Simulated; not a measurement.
**RbClO4 (F-43m): relaxations under a series of pressures in Python**

A script is to give relaxations under a series of pressures; the system is RbClO4 (F-43m).

Program: an electronic-structure code, driven from Python. Level of theory: DFT PBEsol, plane waves, PAW. These are calculated values, not measurements.

## 1. Starting point

It takes space group F-43m (No. 216, cubic). Conventional cell: a = 7.650 Å, b = 7.650 Å, c = 7.650 Å, α = 90.00°, β = 90.00°, γ = 90.00°. Around Rb (site symmetry -43m) lie 12 O at 3.17 Å. Around Cl (site symmetry -43m) lie 4 O at 1.68 Å. O (site symmetry 3m) is surrounded by 1 Cl at 1.68 Å.

No structure file is read: the coordinates are typed or built in the script.

## 2. The code

The input, compress_rbclo4.py:

```python
"""Cell of RbClO4 under pressure."""

import dft as az
import numpy as np

def edges_and_angles(cell):
    cell = np.asarray(cell)
    a, b, c = np.linalg.norm(cell, axis=1)
    cosines = cell[1] @ cell[2] / (b * c), cell[0] @ cell[2] / (a * c), cell[0] @ cell[1] / (a * b)
    return (a, b, c, *np.degrees(np.arccos(cosines)))

rbclo4 = (
    az.Lattice.of((0.0, 3.825, 3.825), (3.825, 0.0, 3.825), (3.825, 3.825, 0.0))
    .atom("Rb", (0.5, 0.5, 0.5))
    .atom("Cl", (0.0, 0.0, 0.0))
    .atom("O", (0.127, 0.127, 0.127))
    .atom("O", (0.619, 0.127, 0.127))
    .atom("O", (0.127, 0.127, 0.619))
    .atom("O", (0.127, 0.619, 0.127))
)

setup = (
    rbclo4.calculation()
    .functional("pbesol")
    .pseudopotentials("paw")
    .basis(19 * az.Ha)
    .kpoints(length=20)
    .occupations(az.OccupationsMethod.FERMI_DIRAC)  # fractional filling near the Fermi level
)

# H = F + PV, with 1 GPa A^3 = 1/160.21766 eV
rows = []
for pressure in [0, 10, 20, 30, 40]:
    done = setup.relax(cell=True, pressure=pressure, max_steps=40).run(threads=1, pin="off")
    cell = done.lattice.cell_ang
    n_atoms = len(done.lattice.sites)
    volume = abs(np.linalg.det(cell)) / n_atoms
    enthalpy = done.report["free_energy_ev"] / n_atoms + pressure * volume / 160.21766
    rows.append((pressure, volume, enthalpy, *edges_and_angles(cell)))
    print(f"{pressure} GPa done: {volume:.4f} A^3/atom")

print(" P (GPa)  V (A^3/atom)  H (eV/atom)     a       b       c")
for row in rows:
    print("{:8.1f} {:12.4f} {:14.5f} {:7.4f} {:7.4f} {:7.4f}".format(*row[:6]))
p, v = np.array([row[0] for row in rows], float), np.array([row[1] for row in rows])
print("mean bulk modulus between rows (GPa):", np.round(-np.diff(p) / np.diff(np.log(v)), 1))
```

## 3. The calls as engine input

The engine receives this input (first run):

```yaml
crystal:
  lattice:
    - [0.0, 3.825, 3.825]
    - [3.825, 0.0, 3.825]
    - [3.825, 3.825, 0.0]
  atoms:
    - { symbol: Rb, position: [0.5, 0.5, 0.5] }
    - { symbol: Cl, position: [0.0, 0.0, 0.0] }
    - { symbol: O, position: [0.127, 0.127, 0.127] }
    - { symbol: O, position: [0.619, 0.127, 0.127] }
    - { symbol: O, position: [0.127, 0.127, 0.619] }
    - { symbol: O, position: [0.127, 0.619, 0.127] }
basis:
  ecutwfc: 517.016338673772
kpoints:
  mp_grid:
    grid: [5, 5, 5]
hamiltonian:
  xc: pbesol
  pseudopotentials:
    kind: paw
scf:
  occupations:
    method: fermi_dirac
relax:
  max_steps: 40
  cell:
    p_target: 0.0
```

## 4. Running it

Run with:

```bash
$ python compress_rbclo4.py
```

The program printed:

```text
0 GPa done: 18.5657 A^3/atom
10 GPa done: 14.0607 A^3/atom
20 GPa done: 12.6373 A^3/atom
30 GPa done: 11.7787 A^3/atom
40 GPa done: 11.1586 A^3/atom
 P (GPa)  V (A^3/atom)  H (eV/atom)     a       b       c
     0.0      18.5657    -1085.88497  5.4008  5.4008  5.4008
    10.0      14.0607    -1084.90942  4.9229  4.9229  4.9229
    20.0      12.6373    -1084.08084  4.7509  4.7509  4.7509
    30.0      11.7787    -1083.32063  4.6407  4.6407  4.6407
    40.0      11.1586    -1082.60577  4.5578  4.5578  4.5578
mean bulk modulus between rows (GPa): [ 36.   93.7 142.1 184.9]
```

Run time: 2.1 min. Hardware: 1 thread of Arm Neoverse V2, shared host; peak memory 0.46 GiB.

## 5. The runs side by side

The 5 runs, in the order started:

```tsv
run	pressure asked (GPa)	energy from run 1 (meV/atom)	final volume (Å³/atom)	pressure (GPa)	SCF cycles in all	CPU time (s)
1	0	0.00	18.57	0.01	50	25
2	10	97.95	14.06	10.01	51	25
3	20	226.62	12.64	20.00	50	26
4	30	358.84	11.78	29.99	41	21
5	40	493.35	11.16	40.02	52	27
```

## 6. How the relaxation of run 1 went

Step by step:

```csv
step,E - E(step 1) (eV/cell),largest force component (eV/Å),pressure (GPa),volume (Å³)
1,0.0000,2.9027,-14.48,111.92
2,-1.4208,2.4862,-12.39,115.70
3,-2.4227,2.5470,11.56,110.51
4,-2.8196,0.9982,-4.10,106.34
5,-2.9637,0.2867,-1.19,110.23
6,-2.9742,0.0562,0.25,111.50
7,-2.9746,0.0004,0.00,111.39
8,-2.9745,0.0004,0.01,111.39
```

Step 1 is the start. Step 8 repeats the geometry before it on a plane-wave basis chosen anew for that cell, so its energy need not be comparable with the rows above.

Lengths and angles in the start's conventional setting:

«Before» is this run's own start.

|  | before | after | change |
| --- | --- | --- | --- |
| a (Å) | 7.650 | 7.638 | -0.2 % |
| b (Å) | 7.650 | 7.638 | -0.2 % |
| c (Å) | 7.650 | 7.638 | -0.2 % |
| volume (Å³/atom) | 18.65 | 18.57 | -0.5 % |
| shortest distance (Å) | 1.683 | 1.459 | -13.3 % |
| space group (0.01 Å) | F-43m | F-43m | same |

Forces and stress were held to the start's 24 operations: a distortion of lower symmetry was not tested.

## 7. How the relaxation of run 5 went

Relaxation path:

```csv
step,energy from step 1 (eV/cell),largest force component (eV/Å),pressure (GPa),volume (Å³)
1,0.0000,2.9027,-14.48,111.92
2,-1.1780,2.6851,-10.10,96.36
3,-2.2473,0.1774,10.96,82.30
4,-0.5961,0.8625,36.45,69.77
5,0.5660,0.8877,42.64,65.00
6,-0.0723,0.0027,39.37,67.16
7,-0.0188,0.0059,40.05,66.94
8,-0.0207,0.0003,40.00,66.95
9,-0.0144,0.0036,40.02,66.95
```

Step 1 is the start. Step 9 repeats the geometry before it on a plane-wave basis chosen anew for that cell, so its energy need not be comparable with the rows above.

Lengths and angles in the start's conventional setting:

«Before» is this run's own start.

|  | before | after | change |
| --- | --- | --- | --- |
| a (Å) | 7.650 | 6.446 | -15.7 % |
| b (Å) | 7.650 | 6.446 | -15.7 % |
| c (Å) | 7.650 | 6.446 | -15.7 % |
| volume (Å³/atom) | 18.65 | 11.16 | -40.2 % |
| shortest distance (Å) | 1.683 | 1.413 | -16.0 % |
| space group (0.01 Å) | F-43m | F-43m | same |

Forces and stress were held to the start's 24 operations: a distortion of lower symmetry was not tested.

Under a set pressure the enthalpy E + pV is minimised, so E itself may rise.

## 8. What came out

| quantity | value |
| --- | --- |
| bulk modulus between neighbouring pressures | 36 to 184.9 GPa |
| runs compared | 5 |
| range of energy | 493.35 meV/atom |

**Reading.** The crystal stiffens as it is compressed. The volume falls from 18.57 Å³ an atom at 0 GPa to 11.16 at 40 GPa, by 39.9 %. Between 0 and 10 GPa, -V dP/dV is about 36 GPa, a mean over that step. In run 1, the volume shrank by 0.5 % over 6 moves, and the space group stayed F-43m. In run 5, over 7 moves the cell shrank by 40.2 % in volume under the 40 GPa asked, and the space group stayed F-43m. At a fixed pressure a relaxation lowers the enthalpy F + PV, while F alone can rise. Symmetry holds the cell in this phase, so another phase that may be stable under pressure is not reached.
